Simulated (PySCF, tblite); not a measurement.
**C₆H₉BFN: geometry, infrared bands and NMR shifts**

Aim: predict the infrared bands and NMR shifts of C₆H₉BFN (`FC[BH2-][n+]1ccccc1`).

Computed with tblite 0.8.0 and PySCF 2.14.0, with density-fitted response routines of our own, on a single molecule in the gas phase. Atoms are numbered from 0 throughout.

### 1 Starting geometry

18 atoms, charge 0, multiplicity 1; geometry from: force field or distance geometry start.

Bonds of the start (Å): F0–C1 1.40, C1–B2 1.63, B2–N3 1.53, N3–C4 1.33, C4–C5 1.39, C5–C6 1.38, C6–C7 1.38, C7–C8 1.40, C8–N3 1.36, C1–H9 1.08, C1–H10 1.11, B2–H11 1.21, B2–H12 1.18, C4–H13 1.09, C5–H14 1.09, C6–H15 1.10, C7–H16 1.07, C8–H17 1.09.

### 2 Geometry optimisation with GFN2-xTB

The job: settings as JSON, then the geometry in Å.

```
{"job": {"kind": "relax", "xc": "GFN2-xTB", "basis": "xTB"}, "charge": 0, "multiplicity": 1}
F     -1.902000     1.291400     0.835600
C     -2.525300     0.320600     0.046500
B     -1.478200    -0.922500     0.041000
N     -0.045300    -0.387300    -0.014400
C      0.165300     0.778700    -0.620500
C      1.453100     1.293200    -0.694300
C      2.468500     0.560600    -0.107600
C      2.258500    -0.642700     0.538200
C      0.943400    -1.117800     0.569100
H     -2.677900     0.676000    -0.964300
H     -3.517000     0.024800     0.459000
H     -1.708000    -1.471900     1.097100
H     -1.730900    -1.661200    -0.847700
H     -0.637200     1.343500    -1.086600
H      1.650800     2.245500    -1.184100
H      3.484800     0.972300    -0.146700
H      3.024800    -1.230400     0.999600
H      0.763800    -2.066500     1.068300
```

On the command line:

```console
> OMP_NUM_THREADS=1 python probes_run.py task.json out
```

This one command runs all jobs of the session in turn.

Output:

```text
step      E/eV     max force
  0    -715.83597    1.737
  1    -715.98743    0.980
  2    -716.10322    0.822
  3    -716.20430    0.773
  4    -716.23576    0.473
  5    -716.25183    0.277
  6    -716.26216    0.313
  7    -716.26926    0.327
  8    -716.27487    0.227
  9    -716.27932    0.151
 10    -716.28216    0.135
 11    -716.28420    0.118
 12    -716.28569    0.114
 13    -716.28711    0.104
 14    -716.28875    0.111
 15    -716.29034    0.117
 16    -716.29164    0.099
 17    -716.29260    0.081
 18    -716.29333    0.077
 19    -716.29391    0.071
 20    -716.29439    0.064
 21    -716.29485    0.057
 22    -716.29528    0.063
 23    -716.29565    0.052
 24    -716.29593    0.042
 25    -716.29616    0.035
 26    -716.29639    0.042
 27    -716.29663    0.040
 28    -716.29684    0.028
 29    -716.29701    0.036
 30    -716.29719    0.038
 31    -716.29740    0.040
 32    -716.29759    0.034
 33    -716.29771    0.021
 34    -716.29778    0.020
 35    -716.29787    0.023
 36    -716.29800    0.034
 37    -716.29814    0.033
 38    -716.29825    0.022
 39    -716.29832    0.024
 40    -716.29838    0.022
 41    -716.29846    0.027
 42    -716.29857    0.031
 43    -716.29869    0.026
 44    -716.29878    0.021
 45    -716.29886    0.019
 46    -716.29893    0.019
 47    -716.29900    0.018
 48    -716.29906    0.019
 49    -716.29913    0.021
 50    -716.29921    0.023
 51    -716.29931    0.026
 52    -716.29939    0.024
 53    -716.29945    0.017
 54    -716.29949    0.017
 55    -716.29953    0.014
 56    -716.29955    0.011
 57    -716.29957    0.009
```

Along the way: (not every step is listed)

| step | energy from step 0 (eV) | largest force (eV/Å) |
| --- | --- | --- |
| 0 | 0.0000 | 1.7370 |
| 1 | -0.1515 | 0.9801 |
| 2 | -0.2672 | 0.8223 |
| 3 | -0.3683 | 0.7727 |
| 4 | -0.3998 | 0.4730 |
| 5 | -0.4159 | 0.2773 |
| 6 | -0.4262 | 0.3130 |
| 7 | -0.4333 | 0.3269 |
| 8 | -0.4389 | 0.2268 |
| 12 | -0.4497 | 0.1136 |
| 16 | -0.4557 | 0.0990 |
| 20 | -0.4584 | 0.0636 |
| 24 | -0.4600 | 0.0417 |
| 28 | -0.4609 | 0.0285 |
| 32 | -0.4616 | 0.0342 |
| 36 | -0.4620 | 0.0339 |
| 40 | -0.4624 | 0.0222 |
| 44 | -0.4628 | 0.0208 |
| 48 | -0.4631 | 0.0194 |
| 52 | -0.4634 | 0.0237 |
| 53 | -0.4635 | 0.0169 |
| 54 | -0.4635 | 0.0167 |
| 55 | -0.4636 | 0.0139 |
| 56 | -0.4636 | 0.0110 |
| 57 | -0.4636 | 0.0093 |

Distances of close pairs at the start and the end, largest changes first:

| bond | before (Å) | after (Å) | change (Å) |
| --- | --- | --- | --- |
| B2–N3 | 1.531 | 1.566 | +0.035 |
| N3–C8 | 1.361 | 1.331 | -0.029 |
| B2–H11 | 1.212 | 1.190 | -0.022 |
| C1–H10 | 1.114 | 1.094 | -0.020 |
| C7–C8 | 1.399 | 1.380 | -0.018 |
| C6–H15 | 1.097 | 1.079 | -0.018 |
| C1–H9 | 1.082 | 1.097 | +0.015 |
| B2–H12 | 1.183 | 1.195 | +0.012 |

The final coordinates are the input of the step that follows.

### 3 Vibrational analysis with GFN2-xTB

The job: settings as JSON, then the geometry in Å.

```
{"job": {"kind": "ir", "xc": "GFN2-xTB", "basis": "xTB"}, "charge": 0, "multiplicity": 1}
F     -2.168908     1.351425     0.907888
C     -2.580507     0.300514     0.078987
B     -1.512302    -0.939345     0.064359
N     -0.052122    -0.377129    -0.000437
C      0.233957     0.754742    -0.637481
C      1.519103     1.257678    -0.717387
C      2.556917     0.559746    -0.120606
C      2.252891    -0.624033     0.536037
C      0.940485    -1.049822     0.577883
H     -2.762385     0.764139    -0.898427
H     -3.549673    -0.020359     0.470957
H     -1.587596    -1.607319     1.046571
H     -1.660440    -1.585130    -0.930442
H     -0.590924     1.276309    -1.094005
H      1.699781     2.184354    -1.238236
H      3.570996     0.925904    -0.162543
H      3.021885    -1.206606     1.017730
H      0.660084    -1.958752     1.087496
```

Output:

```text
mode    cm-1     km/mol
  1     -23.8      2.16
  2      76.1      3.95
  3     156.0      7.83
  4     198.1      2.13
  5     261.3      3.21
  6     360.2      0.04
  7     404.3      0.40
  8     425.1      1.66
  9     525.5      1.29
 10     615.2      0.70
 11     667.0      2.77
 12     680.3      8.25
 13     718.1     50.82
 14     761.7      2.40
 15     818.5      8.79
 16     886.9      0.16
 17     910.6      3.57
 18     917.4     19.69
 19     926.5      0.05
 20     933.3      1.62
 21     986.5      6.68
 22    1003.8     40.40
 23    1006.7     15.84
 24    1088.6      3.91
 25    1101.5      7.87
 26    1112.0      4.29
 27    1123.1     91.34
 28    1163.9      0.04
 29    1199.6     11.24
 30    1208.3     17.06
 31    1217.3     21.63
 32    1273.1      1.24
 33    1300.7      5.17
 34    1310.2      2.78
 35    1420.8      9.90
 36    1443.0     12.33
 37    1489.7      2.77
 38    1564.6      2.56
 39    1587.6     10.47
 40    2406.8    193.35
 41    2466.2    187.91
 42    2906.7     91.94
 43    2962.0     62.11
 44    3095.8      2.98
 45    3101.9      2.56
 46    3109.5     17.30
 47    3113.2     10.67
 48    3126.6      2.17
```

Which atoms move in the most intense modes:

| cm⁻¹ | km/mol | atoms |
| --- | --- | --- |
| 718 | 50.8 | B2 17 %, H12 13 % |
| 1004 | 40.4 | C1 30 %, F0 17 % |
| 1123 | 91.3 | H11 45 %, B2 11 % |
| 1217 | 21.6 | H10 51 %, H9 35 % |
| 2407 | 193.3 | H12 91 % |
| 2466 | 187.9 | H11 92 % |
| 2907 | 91.9 | H9 90 % |
| 2962 | 62.1 | H10 91 % |

### 4 NMR shieldings: PBE0/pcSseg-1

The job, as its differences from that of step 3:

```diff
@@ -1,2 +1,2 @@
-{"job": {"kind": "ir", "xc": "GFN2-xTB", "basis": "xTB"}, "charge": 0, "multiplicity": 1}
+{"job": {"kind": "nmr", "xc": "PBE0", "basis": "pcSseg-1"}, "charge": 0, "multiplicity": 1}
 F     -2.168908     1.351425     0.907888
```

Level: GIAO PBE0/pcSseg-1 NMR shielding, non-relativistic, gas phase.

Output:

```text
coarse grid: 15336 points
cycle   1  E = -412.8515350342  dE =  1.416e+00  |g| = 5.338e-01  |ddm| = 3.838e+00
cycle   2  E = -412.8471774555  dE =  4.358e-03  |g| = 6.309e-01  |ddm| = 1.106e+00
cycle   3  E = -412.9147093296  dE = -6.753e-02  |g| = 9.543e-02  |ddm| = 5.511e-01
cycle   4  E = -412.9164210868  dE = -1.712e-03  |g| = 4.512e-02  |ddm| = 1.354e-01
cycle   5  E = -412.9169053906  dE = -4.843e-04  |g| = 1.799e-02  |ddm| = 4.987e-02
cycle   6  E = -412.9169728760  dE = -6.749e-05  |g| = 3.326e-03  |ddm| = 1.467e-02
cycle   7  E = -412.9169750869  dE = -2.211e-06  |g| = 8.005e-04  |ddm| = 2.759e-03
final grid: 149400 points
cycle   8  E = -412.9734705379  dE = -6.215e-05  |g| = 8.702e-03  |ddm| = 5.138e-02
cycle   9  E = -412.9734646871  dE =  5.851e-06  |g| = 1.067e-02  |ddm| = 1.638e-02
cycle  10  E = -412.9734893875  dE = -2.470e-05  |g| = 1.699e-03  |ddm| = 8.293e-03
cycle  11  E = -412.9734899200  dE = -5.325e-07  |g| = 4.709e-04  |ddm| = 1.532e-03
cycle  12  E = -412.9734899643  dE = -4.434e-08  |g| = 1.864e-04  |ddm| = 4.816e-04
cycle  13  E = -412.9734899721  dE = -7.742e-09  |g| = 4.210e-05  |ddm| = 1.904e-04
cycle  14  E = -412.9734899725  dE = -4.038e-10  |g| = 8.443e-06  |ddm| = 4.341e-05
converged SCF energy = -412.9734899725

GIAO shielding tensors (ppm)
atom      isotropic    diamagn.    paramagn.     s11        s22        s33       span
  0 F      472.366     477.660      -5.294    426.747    464.188    526.162     99.415
  1 C      102.486     244.356    -141.871     49.572     81.003    176.882    127.310
  2 B      116.572     184.920     -68.349     99.267    114.445    136.003     36.736
  3 N      -13.152     329.943    -343.096   -151.433   -146.170    258.146    409.579
  4 C       32.926     252.015    -219.089    -67.615      9.358    157.036    224.652
  5 C       55.935     256.507    -200.572    -55.836     45.226    178.415    234.250
  6 C       41.981     253.693    -211.712    -73.343     15.194    184.092    257.435
  7 C       56.169     257.201    -201.032    -55.926     46.410    178.025    233.951
  8 C       31.665     249.569    -217.904    -67.446     20.215    142.226    209.672
  9 H       26.719      29.979      -3.260     22.700     26.048     31.408      8.709
 10 H       26.592      28.190      -1.598     23.202     25.924     30.649      7.447
 11 H       28.636      30.673      -2.036     23.931     30.019     31.958      8.027
 12 H       28.679      29.709      -1.030     26.094     27.958     31.984      5.889
 13 H       22.674      32.541      -9.867     17.806     21.290     28.928     11.122
 14 H       24.009      30.374      -6.365     20.886     24.010     27.130      6.244
 15 H       23.618      29.139      -5.521     20.806     23.493     26.554      5.749
 16 H       24.056      29.640      -5.584     20.974     24.189     27.004      6.029
 17 H       22.686      31.004      -8.318     17.838     22.174     28.046     10.208
```

Run time: 62 s. Hardware: 1 thread of Arm Neoverse N1, shared host; peak memory 0.86 GiB.

Shifts follow as δ = σ(reference) − σ, with reference shieldings (ppm) from runs at the same level and on the same kind of geometry: 1H TMS 31.72, 13C TMS 186.9, 19F CFCl3 170.9, 15N NH3 267.7, 11B BF3·OEt2 100.1. The references are single molecules in the gas phase, so shifts against H2O, NH3, PH3, H3PO4 or CFCl3 are not on the usual liquid scales and can be off by tens of ppm. Atoms listed in one row are averaged.

| atoms | environment | σ (ppm) | δ (ppm) | δ scaled to CDCl3 |
| --- | --- | --- | --- | --- |
| C4, C8 | aromatic CH next to a ring nitrogen | 32.3 | 154.6 | 149.0 |
| C6 | aromatic CH | 42.0 | 144.9 | 139.6 |
| C5, C7 | aromatic CH | 56.1 | 130.9 | 125.8 |
| C1 | sp3 CH2 bonded to B and F | 102.5 | 84.4 | 80.5 |
| H13, H17 | hydrogen on an aromatic CH next to a ring nitrogen | 22.68 | 9.04 | 8.63 |
| H15 | hydrogen on an aromatic CH | 23.62 | 8.10 | 7.74 |
| H14, H16 | hydrogen on an aromatic CH | 24.03 | 7.68 | 7.35 |
| H9, H10 | hydrogen on an sp3 CH2 bonded to B and F | 26.66 | 5.06 | 4.88 |
| H11, H12 | hydrogen on a boron bonded to C, N | 28.66 | 3.06 | – |
| F0 | fluorine on an sp3 carbon | 472.4 | -301.4 | – |
| B2 | boron bonded to C, N, 2 H | 116.6 | -16.5 | – |
| N3 | donor nitrogen of a Lewis adduct | -13.2 | 280.9 | – |

The scaled column applies a straight-line fit of computed shieldings to shifts measured in CDCl3, and one for carbons that bear F (root-mean-square error 0.16 ppm for H, 1.9 ppm for C).

The run also stored atomic charges by several schemes (e):

| atoms | Mulliken | IAO | Hirshfeld | ESP fit |
| --- | --- | --- | --- | --- |
| F0 | -0.38 | -0.36 | -0.16 | -0.30 |
| C1 | -0.07 | -0.09 | -0.06 | 0.07 |
| B2 | 0.12 | -0.25 | -0.06 | -0.03 |
| N3 | -0.55 | -0.01 | 0.02 | 0.22 |
| C4, C8 | 0.26 | 0.01 | 0.06 | -0.06 |
| C5, C7 | -0.18 | -0.16 | -0.03 | -0.18 |
| C6 | 0.02 | -0.11 | -0.01 | -0.05 |

Mayer bond orders: F0–C1 0.80, C1–B2 0.93, B2–N3 0.59, N3–C4 1.31, C4–C5 1.42, C5–C6 1.42, C6–C7 1.40, C7–C8 1.43, C8–N3 1.31.

Ring of atoms N3, C4, C5, C6, C7, C8: NICS(0) -7.5, NICS(1) -10.6, NICS(1)zz -26.9 ppm (means of both faces).

### 5 What came out

```
                                                               quantity                             value
                              strongest single infrared mode (GFN2-xTB)             2407 cm⁻¹, 193 km/mol
                                           zero-point energy (GFN2-xTB)                     87.4 kcal/mol
13C shifts against TMS (PBE0/pcSseg-1, means over atoms taken as alike)     154.6, 144.9, 130.9, 84.4 ppm
 1H shifts against TMS (PBE0/pcSseg-1, means over atoms taken as alike)  9.04, 8.10, 7.68, 5.06, 3.06 ppm
                               19F shifts against CFCl3 (PBE0/pcSseg-1)                        -301.4 ppm
                            11B shifts against BF3·OEt2 (PBE0/pcSseg-1)                         -16.5 ppm
                                 15N shifts against NH3 (PBE0/pcSseg-1)                         280.9 ppm
```

Over 57 steps the energy fell by 0.464 eV; of the close pairs, B2–N3 changed most, 1.531 to 1.566 Å. The lowest mode is imaginary (24i cm⁻¹), so the xTB geometry is not a minimum. The strongest single mode, at 2407 cm⁻¹, moves mainly H12. Unscaled tight-binding wavenumbers are off by several per cent, some by more. Its intensities can rank the bands wrongly. At PBE0/pcSseg-1: The widest tensor belongs to N3: span 410 ppm, with a paramagnetic part of -343 ppm. NICS(1)zz of -27 ppm above the planar ring from N3 marks a diatropic (aromatic) ring current.
